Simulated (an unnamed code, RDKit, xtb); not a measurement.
# C3H7FO2S2: ranking a sample of isomers

A sample of isomers of C3H7FO2S2 is drawn. Aim: find which of them has the lowest free energy at 298.15 K, then its properties. The sample is small against all isomers, and the most stable one of this formula need not be in it.

The funnel: GFN2-xTB relaxations, single points with a density functional, relaxations at PBE-D3(BJ)/def2-SVP, harmonic vibrations (at GFN2-xTB), and a last energy at a higher level. All values are calculated.

**1. Drawing up candidates**

Isomers were taken from a list of plausible structures; this is a sample, not all of them. That gives 5 candidates.

| label | SMILES | spin |
| --- | --- | --- |
| c114 | CCSS(=O)(=O)CF | singlet |
| c160 | CCS(=O)(=O)SCF | singlet |
| c233 | C[S@@](=O)C[S@](=O)CF | singlet |
| c323 | CS(=O)(=O)CSCF | singlet |
| c823 | CS[C@H](F)S(C)(=O)=O | singlet |

Candidates are built by distance geometry, with a force field where one applies, in up to four conformers (letters a to d).

Q: Predict the outcome of this search (final energies at CCSD(T)/def2-SVP + MP2/def2-TZVPP - MP2/def2-SVP).

| quantity | value |
| --- | --- |
| lowest structure found | CCS(=O)(=O)SCF, singlet |
| next finalist | CS(=O)(=O)CSCF, singlet, 1.7 kcal/mol higher in G |
| share at equilibrium, among the finalists | 94.8 % |

The search ends on `CCS(=O)(=O)SCF`. The margin, 1.7 kcal/mol, is modest. GFN2-xTB, HF/STO-3G, r2SCAN-D4/def2-SVP, PBE-D3(BJ)/def2-SVP and MP2/def2-SVP already put its bonding pattern lowest among the structures in one piece; HF/def2-SVP favours the singlet CS(=O)(=O)CSCF. 7 minima inside the window were never screened. Lowest found is not proven lowest: the search is finite, and each finalist counts with one conformer. Only 5 drawn patterns were tried, so whole families of isomers are missing, and the result ranks this sample alone.

Hardware: 4 threads of Arm Neoverse V1. One program was a development build of the unnamed code.
